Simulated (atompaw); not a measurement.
**A PAW (atompaw) potential for Hf, from input to tests**

Task: generate the file, and judge it by its logarithmic derivatives, its ghosts and its cutoff.

The numbers are computed with atompaw 4.2.0.5 (PBE, scalar-relativistic, spin-unpolarised reference atom).

## Step 1: Starting point

The settings as typed:

```
element                 : hafnium (Hf, Z = 72)
type                    : PAW
frozen core             : [Kr] 4d10
valence charge          : 26
reference configuration : 4f14 5s2 5p6 5d2 6s1.5 6p0.5
partial waves           : 5s (bound): rc 1.60 bohr; 6s (bound): rc 2.35 bohr; 5p (bound): rc 2.05 bohr; 6p (bound): rc 2.25 bohr; 5d (bound): rc 2.35 bohr; 5d channel at 0.2 Ry: rc 2.35 bohr; 4f (bound): rc 0.75 bohr; 4f channel at -0.5 Ry: rc 0.75 bohr
local potential         : ultrasoft scheme with l = 4 at 0.5 Ry, radius 2.20 bohr
core correction         : smooth core density matched at 1.40 bohr
augmentation charge     : sinc compensation charge, radius 2.25 bohr; PAW radius 2.35 bohr; waves and projectors: custom polynom gramschmidtortho
```

An earlier all-electron run gives the scale for the radii.

All-electron outer shells of the reference configuration (PBE, scalar-relativistic, ld1.x):

```tsv
shell	level (eV)	outermost node (bohr)	outermost maximum (bohr)
4p	-379.83	0.25	0.46
4d	-207.42	0.23	0.47
5s	-67.77	0.55	1.01
5p	-36.32	0.60	1.16
4f	-17.58	–	0.45
6s	-5.58	1.37	2.89
5d	-3.30	0.67	1.69
6p	-1.75	1.66	4.00
```

## Step 2: Generation

Hf.input

```
Hf 72
GGA-PBE scalarrelativistic loggrid 2001 logderivrange -7 5 301
6 6 5 4 0 0
6 0 1.5
6 1 0.5
5 2 2
0 0 0
c
c
c
c
v
v
c
c
c
v
v
c
c
v
v
3
2.35 2.25 2.20 1.40
n
n
y
0.2
n
y
-0.5
n
custom polynom gramschmidtortho sinc
4 0.5 ultrasoft
1.60
2.35
2.05
2.25
2.35
2.35
0.75
0.75
PWSCFOUT
UPFDX 0.0125d0 UPFXMIN -7.d0 UPFZMESH 72.d0
END
```

The run is started by

```sh
$ atompaw < Hf.input > Hf.log
```

The output, the file Hf (summary file):

```text
 Completed calculations for Hf (AE)

 Exchange-correlation type: GGA, Perdew-Burke-Ernzerhof

 Radial integration grid is logarithmic 
 r0 =   9.4764859E-05 h =   6.8230699E-03   n =      2001 rmax =   8.0000000E+01

 Scalar relativistic calculation

 AEatom converged in  34 iterations
   nz     =  72.00
   delta  =       7.994860744721E-16

 All Electron Orbital energies:         
  n  l      occupancy      energy
  1  0      2.0000000E+00 -4.7986673E+03
  2  0      2.0000000E+00 -8.2070062E+02
  3  0      2.0000000E+00 -1.8704198E+02
  4  0      2.0000000E+00 -3.7726814E+01
  5  0      2.0000000E+00 -4.9808367E+00
  6  0      1.5000000E+00 -4.0981027E-01
  2  1      6.0000000E+00 -7.2057070E+02
  3  1      6.0000000E+00 -1.5713359E+02
  4  1      6.0000000E+00 -2.7916855E+01
  5  1      6.0000000E+00 -2.6697891E+00
  6  1      5.0000000E-01 -1.2841354E-01
  3  2      1.0000000E+01 -1.2175809E+02
  4  2      1.0000000E+01 -1.5245066E+01
  5  2      2.0000000E+00 -2.4267572E-01
  4  3      1.4000000E+01 -1.2923314E+00

 Total energy
   Total                    :   -30156.29571666796619

 ---
 Completed calculations for Hf (SC)

 Exchange-correlation type: GGA, Perdew-Burke-Ernzerhof

 Radial integration grid is logarithmic 
 r0 =   9.4764859E-05 h =   6.8230699E-03   n =      2001 rmax =   8.0000000E+01

 Scalar relativistic calculation

 SCatom converged in   6 iterations
   nz     =  72.00
   delta  =       5.701518486680E-15

 Valence Electron Orbital energies:         
  n  l      occupancy      energy
   5  0      2.0000000E+00 -4.9808367E+00
   6  0      1.5000000E+00 -4.0981027E-01
   5  1      6.0000000E+00 -2.6697891E+00
   6  1      5.0000000E-01 -1.2841353E-01
   5  2      2.0000000E+00 -2.4267573E-01
   4  3      1.4000000E+01 -1.2923314E+00

 Total energy
   Total                    :   -30156.29571670400037
   Valence                  :    -1152.01182443845187

 PAW parameters: 
       lmax =            3
         rc =    2.3501058710179126     
        irc =         1484
   rc_shape =    2.2558351844578839     
    rc_vloc =    2.2101274777458118     
    rc_core =    1.4087505763535673     
   Vloc: Non norm-conserving form with l= 4;e=   5.0000E-01
   Projector type: polynomial pseudization + Gram-Schmidt ortho.
   Sinc^2 compensation charge shape zeroed at   2.2558E+00

 Number of basis functions     8
 No.   n  nodes  l      Energy         Cp coeff         Occ
  1    5    4    0   -0.4980837E+01  0.1000000E+01  0.2000000E+01
  2    6    5    0   -0.4098103E+00  0.1174755E+01  0.1500000E+01
  3    5    3    1   -0.2669789E+01  0.1000000E+01  0.6000000E+01
  4    6    4    1   -0.1284135E+00 -0.1875827E+01  0.5000000E+00
  5    5    2    2   -0.2426757E+00  0.1000000E+01  0.2000000E+01
  6  999    3    2    0.2000000E+00  0.7178419E-02  0.0000000E+00
  7    4    0    3   -0.1292331E+01  0.1000000E+01  0.1400000E+02
  8  999    1    3   -0.5000000E+00  0.4313039E-02  0.0000000E+00

 Eigenvalues of overlap operator (in the basis of projectors):
    1        2.65233251E-01
    2        7.30935157E-01
    3        1.16113863E+00
    4        1.51054041E+00
    5        1.20109094E+01
    6        1.20736172E+01
    7        2.77123862E+01
    8        4.35682037E+02

 Orbital leakage outside PAW augmentation regions
   orb  is_core?  %out_of_sphere
   1 0    T           0.00
   2 0    T           0.00
   3 0    T           0.00
   4 0    T           0.00
   5 0    F           0.67
   6 0    F          82.36
   2 1    T          -0.00
   3 1    T           0.00
   4 1    T           0.00
   5 1    F           3.52
   6 1    F          95.74
   3 2    T           0.00
   4 2    T           0.00
   5 2    F          44.18
   4 3    F           0.34

 Summary of PAW energies
   Total valence energy     :  -1152.01183122422708
   Smooth energy            :    272.85158401144065
   One center               :  -1424.86341523566762
   Smooth kinetic           :    368.81494844567709
   Vloc energy              :    -66.58897105723207
   Smooth exch-corr         :    -37.29012685998573
   One-center xc            :   -577.80349690538060
```

Run time: 22 s. Hardware: 1 thread of Intel Xeon Platinum 8259CL at 2.50GHz, shared host.

Partial waves on a coarse radial grid (AE all-electron, PS pseudo):

```csv
r (bohr),6s AE,6s PS
0.090,0.0010,-0.0353
0.181,-0.1027,-0.0694
0.271,0.0789,-0.1000
0.362,0.1750,-0.1265
0.452,0.1220,-0.1469
0.542,-0.0018,-0.1605
0.633,-0.1293,-0.1666
0.723,-0.2229,-0.1644
0.813,-0.2741,-0.1538
0.904,-0.2853,-0.1346
0.994,-0.2637,-0.1074
1.085,-0.2175,-0.0723
1.175,-0.1557,-0.0309
1.265,-0.0844,0.0160
1.356,-0.0080,0.0679
1.446,0.0680,0.1222
1.537,0.1424,0.1786
1.627,0.2119,0.2344
1.717,0.2761,0.2889
1.808,0.3349,0.3414
1.898,0.3868,0.3897
1.988,0.4324,0.4335
2.079,0.4724,0.4726
2.169,0.5060,0.5061
2.260,0.5346,0.5346
2.350,0.5577,0.5577
```

## Step 3: Logarithmic derivatives

Taken from the files of the generation run. The phase is arctan(r·u′/u) with u = r·R, unwrapped, with energies in Ry. A pole is an energy at which the radial function vanishes at the test radius. The pseudo phase is shifted by a multiple of π to meet the all-electron one at the reference energy. Levels narrower than the energy grid can be missing from the poles. The last column is the largest difference on the grid between −1 and +1 Ry.

```tsv
channel	radius (bohr)	reference (Ry)	poles AE	poles PS	window around the reference with phases within 0.05 rad (Ry)	largest difference near zero (rad)
s	2.35	-0.41	-4.88, 4.27	-4.88, 4.47	the whole range	0.006
p	2.35	-0.13	-2.36	-2.36	the whole range	0.003
d	2.35	-0.24	1.04	1.04	the whole range	0.000
f	2.35	-1.29	-1.26	-1.26, 4.62	below 2.0	0.002
```

Phases (rad) along the scan:

| E (Ry) | s AE | s PS | d AE | d PS |
| --- | --- | --- | --- | --- |
| -7.00 | 1.379 | 1.379 | 1.405 | 1.405 |
| -6.52 | 1.365 | 1.365 | 1.399 | 1.399 |
| -6.04 | 1.342 | 1.342 | 1.391 | 1.391 |
| -5.56 | 1.290 | 1.290 | 1.383 | 1.383 |
| -5.08 | -0.091 | -0.089 | 1.373 | 1.373 |
| -4.60 | -1.699 | -1.699 | 1.362 | 1.362 |
| -4.12 | -1.758 | -1.758 | 1.348 | 1.348 |
| -3.64 | -1.791 | -1.791 | 1.330 | 1.331 |
| -3.16 | -1.821 | -1.820 | 1.308 | 1.308 |
| -2.68 | -1.854 | -1.854 | 1.278 | 1.278 |
| -2.20 | -1.896 | -1.896 | 1.235 | 1.235 |
| -1.72 | -1.954 | -1.953 | 1.166 | 1.166 |
| -1.24 | -2.040 | -2.039 | 1.030 | 1.030 |
| -0.76 | -2.185 | -2.185 | 0.662 | 0.662 |
| -0.28 | -2.470 | -2.470 | -0.513 | -0.513 |
| 0.20 | -3.062 | -3.060 | -1.261 | -1.261 |
| 0.68 | -3.794 | -3.789 | -1.486 | -1.486 |
| 1.16 | -4.205 | -4.199 | -1.593 | -1.593 |
| 1.64 | -4.402 | -4.397 | -1.665 | -1.665 |
| 2.12 | -4.512 | -4.506 | -1.727 | -1.727 |
| 2.60 | -4.582 | -4.576 | -1.792 | -1.792 |
| 3.08 | -4.631 | -4.624 | -1.873 | -1.873 |
| 3.56 | -4.669 | -4.661 | -1.997 | -1.996 |
| 4.04 | -4.700 | -4.690 | -2.227 | -2.223 |
| 4.52 | -4.726 | -4.715 | -2.750 | -2.740 |
| 5.00 | -4.750 | -4.737 | -3.614 | -3.602 |

## Step 4: Plane-wave convergence, by spherical Bessel functions

A separate test, outside the generator: the pseudo-atom's Hamiltonian at the reference potential is diagonalised in spherical Bessel functions j_l(qr) that vanish at 20 bohr, with q² up to the cutoff.

All-electron valence levels (Ry): 5s -4.9808, 6s -0.4098, 5p -2.6698, 6p -0.1284, 5d -0.2427, 4f -1.2923. The lowest levels of each channel (Ry) by cutoff; the last column sums, over occupied levels, occupation times the distance from the level at 400 Ry. A positive value at high cutoff is not a bound level.

| cutoff (Ry) | s #1 | s #2 | p #1 | p #2 | d #1 | f #1 | Σ f·Δε (mRy) |
| --- | --- | --- | --- | --- | --- | --- | --- |
| 8 | -4.7783 | -0.4075 | -2.2793 | -0.1146 | -0.1613 | 0.0877 | 22225.0 |
| 18 | -4.9801 | -0.4097 | -2.6683 | -0.1283 | -0.2421 | 0.0877 | 19315.4 |
| 35 | -4.9808 | -0.4098 | -2.6697 | -0.1284 | -0.2426 | 0.0877 | 19304.0 |
| 55 | -4.9808 | -0.4098 | -2.6698 | -0.1284 | -0.2427 | 0.0877 | 19303.4 |
| 90 | -4.9808 | -0.4098 | -2.6698 | -0.1284 | -0.2427 | 0.0877 | 19303.1 |
| 140 | -4.9808 | -0.4098 | -2.6698 | -0.1284 | -0.2427 | -0.8157 | 6656.6 |
| 230 | -4.9808 | -0.4098 | -2.6698 | -0.1284 | -0.2427 | -1.2750 | 226.5 |
| 400 | -4.9808 | -0.4098 | -2.6698 | -0.1284 | -0.2427 | -1.2911 | 0.0 |

The sum stays within 10 mRy only somewhere over 300 Ry and within 1 mRy only somewhere over 300 Ry. The sum leaves out empty levels, which can need more. Ghost test: no level below the all-electron spectrum of its channel (s, p, d, f tested).

## Step 5: Outcome

| quantity | value |
| --- | --- |
| cutoffs for 10 and 1 mRy, occupied levels | over 300 Ry and over 300 Ry |
| bound ghosts | none found |
| largest phase difference near zero energy, channels read | 0.006 rad |
| lowest eigenvalue of the overlap (Bessel basis) | 0.191 (s) |
| share of valence orbitals outside the PAW sphere | 5s 1 %, 6s 82 %, 5p 4 %, 6p 96 %, 5d 44 %, 4f 0 % |
| UPF file | written |

**Reading.** It counts as very hard, with over 300 Ry needed at the looser tolerance. The slowest occupied level is 4f: taken alone it needs over 300 Ry to come within 1 mRy, against 25 Ry for 5p. It is free of bound ghosts as far as tested. Near zero energy the phases of the channels with partial waves agree within 0.006 rad. All of this concerns the isolated atom, not yet a solid.
